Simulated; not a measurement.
# Ba3C2: a trial structure relaxed, part 3 of 4

Where does Ba3C2 go from the start given, Zr3Ga2 type (P4/mbm, No. 127)?

DFT PBE, scalar-relativistic, plane waves, PAW. Earlier steps stand in the parts before.

**4. A loose first relaxation (candidate A)**

Input file input.yaml:

```yaml
crystal:
  lattice:
    - [7.4438711148, 0.0, 0.0]
    - [0.0, 7.4438711148, 0.0]
    - [0.0, 0.0, 5.1910950835]
  atoms:
    - { symbol: Ba, position: [0.0, 0.0, 0.0] }
    - { symbol: Ba, position: [0.5, 0.5, 0.0] }
    - { symbol: Ba, position: [0.1580857613, 0.6580857613, 0.5] }
    - { symbol: Ba, position: [0.3419142387, 0.1580857613, 0.5] }
    - { symbol: Ba, position: [0.8419142387, 0.3419142387, 0.5] }
    - { symbol: Ba, position: [0.6580857613, 0.8419142387, 0.5] }
    - { symbol: C, position: [0.4378957532, 0.9378957532, 0.0] }
    - { symbol: C, position: [0.0621042468, 0.4378957532, 0.0] }
    - { symbol: C, position: [0.5621042468, 0.0621042468, 0.0] }
    - { symbol: C, position: [0.9378957532, 0.5621042468, 0.0] }
basis:
  ecutwfc: 420
kpoints:
  mp_grid: { grid: [4, 4, 4] }
hamiltonian:
  xc: pbe
scf:
  occupations: { method: gaussian, width: 0.1 }
  lower_state_search: "off"
output:
  forces: true
  stress: true
  eigenvalues: true
relax:
  adjacent_minimum: "off"
  f_tol: 0.04
  max_steps: 70
  cell: { stress_tol: 0.4 }
```

Command:

```sh
$ dft run input.yaml --threads 1 --pin off --max-ram 2560MiB --backend cpu --events-out ev --progress --plain --runs-dir out
```

Log:

```text
Warning: RAYON_NUM_THREADS=1 ignored (pool sized by the plan → 1); use --threads N
Engine: dft, aarch64-unknown-linux-gnu
Pseudopotentials: kind: paw
Pseudopotential: Ba, paw, valence charge 10, recommended cutoff 420 eV (normal), Ba.paw
Pseudopotential: C, paw, valence charge 4, recommended cutoff 420 eV (normal), C.paw
Functional definition: PBE
  parameter kappa = 0.804
  parameter beta = 0.06672455060314922
  exchange = pbe_x(kappa = kappa, mu = beta*pi^2/3)
  correlation = pbe_c(beta = beta)
Crystal: 10 atoms, lattice volume = 287.645 Å³
Basis set: ecut = 420 eV, 5633 PW (Γ), exchange–correlation on 100×100×72 points (8 copies of the dense FFT grid, shifted against one another)
Bands: 48, of which v1, the nominal top of the filled ones, is band 38 counted from 1 (37 counted from 0)
Symmetry: 16 space group operations
Space group: P4/mbm (ITA 127), of the structure as read, at distance tolerance 6.6e-5 Å
k-points: 18 of 64
Non-local potential: Ba, projectors of the file, l = 0: 3, l = 1: 2, l = 2: 2, l = 3: 2
Non-local potential: C, projectors of the file, l = 0: 2, l = 1: 2, l = 2: 1
PAW form: soft (Blöchl's): semilocal exchange-correlation on the pseudo side does not see the compensation charge
PAW one-centre angular grid: Ba, 194 points (default); XC on 64 Gauss nodes
PAW one-centre angular grid: C, 110 points (default); XC on 64 Gauss nodes
Initial density: superposition of atomic densities (neutral atoms: chi_scale 0, normalization atom), corrected by the library's trained network
Initial wavefunctions: pseudopotential atomic-orbital guess
Functional: x = pbe(κ = 0.804, μ = 0.2195149727645171), c = pbe(β = 0.06672455060314922)
SCF iter   1: F=—  HF=-36697.584344 eV  |F-HF|=—  |Δ(HF+E_count)|=         —  Δρ=4.63e-3  dr2=1.39e-1  ethr=1.77e-3  ⟨swp⟩=13.2  Hψ=5736  notcnv=0
preconditioner: auto → Kerker (q_TF=auto, 2.186 Å⁻¹)  [metal: Δε(μ)=0.085 eV  Ē_g=10.922 eV  σ=0.100 eV  W_gap=0.40  n_scr=46 (ndim 8)  ℏωp=17.5 eV  f_vac=0.000  D(μ)=3.90/eV (n_scr^D=18)]
SCF iter   2: F=—  HF=-36697.576209 eV  |F-HF|=—  |Δ(HF+E_count)|=   8.14e-3  Δρ=3.02e-3  dr2=6.97e-2  ethr=1.83e-4  ⟨swp⟩=1.1  Hψ=1009  notcnv=0
SCF iter   3: F=—  HF=-36697.566384 eV  |F-HF|=—  |Δ(HF+E_count)|=   9.82e-3  Δρ=6.92e-4  dr2=2.35e-3  ethr=9.18e-5  ⟨swp⟩=2.4  Hψ=1429  notcnv=0
SCF iter   4: F=—  HF=-36697.566668 eV  |F-HF|=—  |Δ(HF+E_count)|=   2.84e-4  Δρ=2.27e-4  dr2=3.28e-4  ethr=3.10e-6  ⟨swp⟩=2.3  Hψ=1221  notcnv=0
SCF iter   5: F=—  HF=-36697.566800 eV  |F-HF|=—  |Δ(HF+E_count)|=   1.32e-4  Δρ=8.34e-5  dr2=3.48e-5  ethr=4.32e-7  ⟨swp⟩=2.0  Hψ=1019  notcnv=0
SCF iter   6: F=—  HF=-36697.566694 eV  |F-HF|=—  |Δ(HF+E_count)|=   1.06e-4  Δρ=2.39e-5  dr2=2.30e-6  ethr=4.58e-8  ⟨swp⟩=2.1  Hψ=1408  notcnv=0  defer=45
SCF iter   7: F=—  HF=-36697.566696 eV  |F-HF|=—  |Δ(HF+E_count)|=   1.56e-6  Δρ=6.62e-6  dr2=2.21e-7  ethr=3.03e-9  ⟨swp⟩=2.3  Hψ=1462  notcnv=0  defer=45
SCF iter   8: F=-36697.566696 eV  HF=-36697.566696 eV  |F-HF|=2.40e-9  |Δ(HF+E_count)|=   9.09e-8  Δρ=1.27e-6  dr2=7.47e-9  ethr=1.32e-10  ⟨swp⟩=13.2  Hψ=4561  notcnv=0
SCF 1 converged in 8 iterations: F = -36697.566696 eV  dr2 = 7.47e-9
relax step   1: F+E_penalty+E_count = -36697.56669615 eV  Δ(F+E_penalty+E_count) = +0.000e0 eV  max|allowed force component| = 1.470e-1 eV/Å  Δτ_max = 0.0000 Å  P = +0.262 GPa  Ω = 287.645 Å³  (8 SCF iters, dr2 threshold 1.00e-7 eV, accepted)
Crystal: 10 atoms, lattice volume = 287.547 Å³
Basis set: ecut = 420 eV, 5601 PW (Γ), exchange–correlation on 100×100×72 points (8 copies of the dense FFT grid, shifted against one another)
Initial density: handed on by an earlier stage of this run
Initial wavefunctions: those handed on with the density
iter 1 solved again at ethr=6.00e-5 eV; its pass at ethr=3.10e-3 eV (dr2=4.56e-2 eV) is discarded
SCF iter   1: F=—  HF=-36697.615816 eV  |F-HF|=—  |Δ(HF+E_count)|=         —  Δρ=2.50e-3  dr2=4.72e-2  ethr=6.00e-5  ⟨swp⟩=1.9  Hψ=4828  notcnv=0
preconditioner: auto → Kerker (q_TF=auto, 2.186 Å⁻¹)  [metal: Δε(μ)=0.066 eV  Ē_g=10.894 eV  σ=0.100 eV  W_gap=0.36  n_scr=46 (ndim 8)  ℏωp=17.5 eV  f_vac=0.000  D(μ)=3.89/eV (n_scr^D=18)]
SCF iter   2: F=—  HF=-36697.608468 eV  |F-HF|=—  |Δ(HF+E_count)|=   7.35e-3  Δρ=1.32e-3  dr2=1.51e-2  ethr=6.00e-5  ⟨swp⟩=1.9  Hψ=971  notcnv=0
SCF iter   3: F=—  HF=-36697.605135 eV  |F-HF|=—  |Δ(HF+E_count)|=   3.33e-3  Δρ=3.43e-4  dr2=1.08e-3  ethr=1.99e-5  ⟨swp⟩=2.1  Hψ=1105  notcnv=0
SCF iter   4: F=—  HF=-36697.605009 eV  |F-HF|=—  |Δ(HF+E_count)|=   1.26e-4  Δρ=1.15e-4  dr2=4.24e-5  ethr=1.41e-6  ⟨swp⟩=2.3  Hψ=1515  notcnv=0
SCF iter   5: F=—  HF=-36697.604892 eV  |F-HF|=—  |Δ(HF+E_count)|=   1.17e-4  Δρ=2.71e-5  dr2=3.31e-6  ethr=5.57e-8  ⟨swp⟩=2.2  Hψ=1558  notcnv=0
SCF iter   6: F=-36697.604892 eV  HF=-36697.604892 eV  |F-HF|=4.08e-8  |Δ(HF+E_count)|=   3.33e-7  Δρ=6.82e-6  dr2=2.33e-7  ethr=1.32e-9  ⟨swp⟩=9.2  Hψ=4403  notcnv=0
SCF 2 converged in 6 iterations: F = -36697.604892 eV  dr2 = 2.33e-7
relax step   2: F+E_penalty+E_count = -36697.60489240 eV  Δ(F+E_penalty+E_count) = -3.820e-2 eV  max|allowed force component| = 3.628e-2 eV/Å  Δτ_max = 0.0629 Å  P = -0.097 GPa  Ω = 287.547 Å³  energy of the carried Pulay correction = +4.189e-5 eV  (6 SCF iters, dr2 threshold 1.00e-6 eV, accepted)
Initial wavefunctions: pseudopotential atomic-orbital guess (no wavefunctions were taken with the density)
iter 1 solved again at ethr=6.30e-7 eV; its pass at ethr=3.10e-3 eV (dr2=4.79e-4 eV) is discarded
SCF iter   1: F=—  HF=-36697.605433 eV  |F-HF|=—  |Δ(HF+E_count)|=         —  Δρ=3.24e-5  dr2=4.99e-7  ethr=6.30e-7  ⟨swp⟩=4.0  Hψ=7490  notcnv=0
eigensolver tolerance schedule: the retry pair's looser diagonalisation over-reported the residual by 959.26 of it (diagonalisation noise at 0.24 of the residual, at the tolerance the schedule requests for it); recorded, not acted on — ethr = c·dr2/N_el stays at c = 1.0e-1
preconditioner: auto → Kerker (q_TF=auto, 2.186 Å⁻¹)  [metal: Δε(μ)=0.073 eV  Ē_g=10.916 eV  σ=0.100 eV  W_gap=0.39  n_scr=46 (ndim 8)  ℏωp=17.5 eV  f_vac=0.000  D(μ)=3.76/eV (n_scr^D=18)]
SCF iter   2: F=—  HF=-36697.605308 eV  |F-HF|=—  |Δ(HF+E_count)|=   1.26e-4  Δρ=1.76e-5  dr2=2.09e-7  ethr=6.57e-10  ⟨swp⟩=2.9  Hψ=1753  notcnv=0
SCF iter   3: F=—  HF=-36697.605309 eV  |F-HF|=—  |Δ(HF+E_count)|=   1.04e-6  Δρ=1.97e-6  dr2=1.77e-8  ethr=2.75e-10  ⟨swp⟩=2.0  Hψ=1440  notcnv=0
SCF iter   4: F=-36697.605309 eV  HF=-36697.605309 eV  |F-HF|=3.71e-10  |Δ(HF+E_count)|=   1.07e-8  Δρ=6.71e-7  dr2=2.57e-9  ethr=8.42e-12  ⟨swp⟩=8.4  Hψ=3722  notcnv=0
SCF 3 converged in 4 iterations: F = -36697.605309 eV  dr2 = 2.57e-9
relax step   3: F+E_penalty+E_count = -36697.60530858 eV  Δ(F+E_penalty+E_count) = -4.162e-4 eV  max|allowed force component| = 3.640e-2 eV/Å  Δτ_max = 0.0000 Å  P = -0.097 GPa  Ω = 287.547 Å³  stress off target by 3.63e-1 GPa  SCF on the basis re-selected at this cell (its energy is not comparable with the rows above)  (4 SCF iters)
basis re-selected at this cell: Δ(F+E_penalty+E_count) = -4.162e-4 eV, ΔP = +0.001 GPa vs the last step (what re-selecting the basis moved, of the pressure what is left beyond the Pulay correction that the steps carried, after the strain that the cell walked since its last selection, with what the two solves' SCF thresholds leave and, on support functions, any second-order correction that the steps lacked; it is no measure of the basis error at this ecutwfc). This SCF's stress stands 3.63e-1 GPa from its target on what of the cell is left free (relax.cell.stress_tol is 4.00e-1 GPa) and its largest allowed force component is 3.64e-2 eV/Å (relax.f_tol is 4.00e-2 eV/Å): within both
SCF converged after 4 iterations
Free energy (F): -36697.605309 eV
Harris-Foulkes:  -36697.605309 eV  (|F-HF|=3.71e-10)
Internal energy: -36697.586498 eV  (E = F + TS)
E sigma→0 (E₀):  -36697.595903 eV
Entropy (-TS):   -0.018811 eV (-1.881 meV/atom)
Fermi energy:    9.550155 eV
--- Per-component energies (eV) ---
  E_band       = -255.799131
  E_kinetic    = 1355.057645
  E_local      = -2054.959997  (includes V_loc(G=0)·N_el)
  E_nonlocal   = 454.659222
  E_hartree    = 638.289496
  E_xc         = -1197.612478
  E_vxc        = -1048.430069  (∫ρ·V_xc dr)
  E_paw        = -31750.388467  (= ΣΔE_a)
  E_vpaw       = -238.705302  (= ΣTr[D̂ρ^β])
  E_aug_tail   = 0.000014  (compensation charges beyond the density's cutoff)
  E_ewald      = -4142.631934
  E_smearing   = -0.018811  (= −TS)
  E_closure    = 0.000000  (closes the sum)
  Σ components = -36697.605309   (vs F -36697.605309, Δ=0.00e0)
--- Forces (eV/Å), atoms counted from 1 ---
  atom   1  Ba     0.00000000     0.00000000     0.00000000
  atom   2  Ba    -0.00000000     0.00000000     0.00000000
  atom   3  Ba    -0.03639668    -0.03639668     0.00000000
  atom   4  Ba     0.03639668    -0.03639668     0.00000000
  atom   5  Ba     0.03639668     0.03639668     0.00000000
  atom   6  Ba    -0.03639668     0.03639668     0.00000000
  atom   7  C      0.01156007     0.01156007     0.00000000
  atom   8  C     -0.01156007     0.01156007     0.00000000
  atom   9  C     -0.01156007    -0.01156007     0.00000000
  atom  10  C      0.01156007    -0.01156007     0.00000000
  max |Σ_I F_I| component: 2.08e-17 eV/Å
--- Stress (GPa, compression-positive) ---
       -0.326383      -0.000000       0.000000
       -0.000000      -0.326383       0.000000
        0.000000       0.000000       0.362870
  P = ⅓ Tr σ = -0.0966 GPa (-0.966 kbar)
--- Band table (eV; the first three rows and the last of 18) ---
  k-point 0: bands = ["-19.4437", "-19.3840", "-19.1179", "-19.0367", "-18.9710", "-18.9710", "-5.6190", "-5.2167", "-5.0949", "-5.0640", "-5.0640", "-4.7244", "-4.7244", "-4.6163", "-4.6131", "-4.4660", "-4.3415", "-4.2686", "-4.2686", "-4.2674", "-4.1925", "-4.1925", "-4.0138", "-3.8802", "-3.6640", "-3.6640", "3.7321", "3.7321", "5.3394", "5.4683", "5.4683", "5.5637", "5.7736", "6.0849", "7.6783", "8.7085", "8.7085", "9.3482", "9.5057", "9.7788", "9.9044", "10.0085", "10.0085", "10.3640", "11.0312", "11.1591", "11.1591", "11.1808"]
  k-point 1: bands = ["-19.4181", "-19.3828", "-19.1436", "-19.0355", "-18.9698", "-18.9698", "-5.5536", "-5.4785", "-5.0904", "-4.9905", "-4.9905", "-4.9300", "-4.8810", "-4.8810", "-4.7097", "-4.6008", "-4.3317", "-4.3317", "-4.1087", "-4.0630", "-4.0630", "-3.9457", "-3.8770", "-3.8088", "-3.6720", "-3.6720", "3.7048", "3.7048", "5.3529", "5.4421", "5.6318", "5.6318", "6.0428", "6.0735", "8.1419", "8.9377", "8.9377", "9.2225", "9.7020", "9.7140", "9.7140", "9.8544", "10.0974", "10.2636", "10.8975", "11.2249", "11.2249", "11.3118"]
  k-point 2: bands = ["-19.3864", "-19.3816", "-19.1753", "-19.0342", "-18.9686", "-18.9686", "-5.5652", "-5.4087", "-5.2798", "-5.2496", "-5.0732", "-5.0732", "-4.8707", "-4.6920", "-4.6920", "-4.5851", "-4.5851", "-4.3855", "-3.9284", "-3.9284", "-3.8886", "-3.8738", "-3.7843", "-3.7757", "-3.6843", "-3.6843", "3.6772", "3.6772", "5.3679", "5.7782", "5.8334", "5.8334", "5.8411", "6.0565", "8.6739", "8.6739", "8.7647", "8.8184", "9.5849", "10.2137", "10.4418", "10.4418", "10.6892", "10.8266", "11.0774", "11.0774", "11.1884", "11.4228"]
  k-point 17: bands = ["-19.3839", "-19.3839", "-19.1042", "-19.1042", "-18.9701", "-18.9701", "-5.7585", "-5.7585", "-5.0948", "-5.0948", "-4.9366", "-4.9366", "-4.6653", "-4.6653", "-4.4531", "-4.4531", "-4.3415", "-4.3415", "-4.2397", "-4.2397", "-4.0518", "-4.0518", "-3.7529", "-3.7529", "-3.6993", "-3.6993", "3.2909", "3.2909", "5.5135", "5.5135", "5.5252", "5.5252", "6.4737", "6.4737", "9.0233", "9.0233", "9.3657", "9.3657", "10.3222", "10.3222", "10.4295", "10.4295", "10.8062", "10.8062", "10.8356", "10.8356", "10.9542", "10.9542"]
--- Relaxed structure (2 steps of the walk, 2 accepted, 1 SCFs on fresh bases) ---
  F+E_penalty+E_count = -36697.60530858 eV   max|allowed force component| = 3.640e-2 eV/Å   (the final SCF, on the basis selected at the relaxed cell)
  cell:  # Å, volume = 287.5468 Å³
    - [7.384100959875605, 8.687212213748166e-34, 0.0]
    - [8.687212213748166e-34, 7.384100959875605, 0.0]
    - [0.0, 0.0, 5.273673570939343]
  atoms:
    - { symbol: Ba, position: [1.2817227717582248e-19, -8.156417638461509e-20, 0.0] }
    - { symbol: Ba, position: [0.5, 0.5, 0.0] }
    - { symbol: Ba, position: [0.1640578630703807, 0.6640578630703807, 0.5] }
    - { symbol: Ba, position: [0.3359421369296192, 0.1640578630703807, 0.5] }
    - { symbol: Ba, position: [0.8359421369296193, 0.3359421369296192, 0.5] }
    - { symbol: Ba, position: [0.6640578630703807, 0.8359421369296193, 0.5] }
    - { symbol: C, position: [0.4372926718823604, 0.9372926718823603, 0.0] }
    - { symbol: C, position: [0.06270732811763963, 0.4372926718823604, 0.0] }
    - { symbol: C, position: [0.5627073281176397, 0.06270732811763963, 0.0] }
    - { symbol: C, position: [0.9372926718823603, 0.5627073281176397, 0.0] }
```

It took 65 s on 1 thread of Arm Neoverse V1, shared host; peak memory 0.56 GiB.

Relaxation path:

```
step  energy from step 1 (eV/cell)  largest force component (eV/Å)  pressure (GPa)  volume (Å³)
   1                        0.0000                          0.1470            0.26       287.64
   2                       -0.0382                          0.0363           -0.10       287.55
   3                       -0.0386                          0.0364           -0.10       287.55
```

Step 1 is the start. Step 3 repeats the geometry before it on a plane-wave basis chosen anew for that cell, so its energy need not be comparable with the rows above.

|  | before | after | change |
| --- | --- | --- | --- |
| a (Å) | 7.444 | 7.384 | -0.8 % |
| b (Å) | 7.444 | 7.384 | -0.8 % |
| c (Å) | 5.191 | 5.274 | +1.6 % |
| volume (Å³/atom) | 28.76 | 28.75 | 0.0 % |
| shortest distance (Å) | 1.308 | 1.310 | +0.2 % |
| space group (0.01 Å) | P4/mbm | P4/mbm | same |

Forces and stress were held to the start's 16 operations: a distortion of lower symmetry was not tested.

(Part 3 of 4 ends here.)
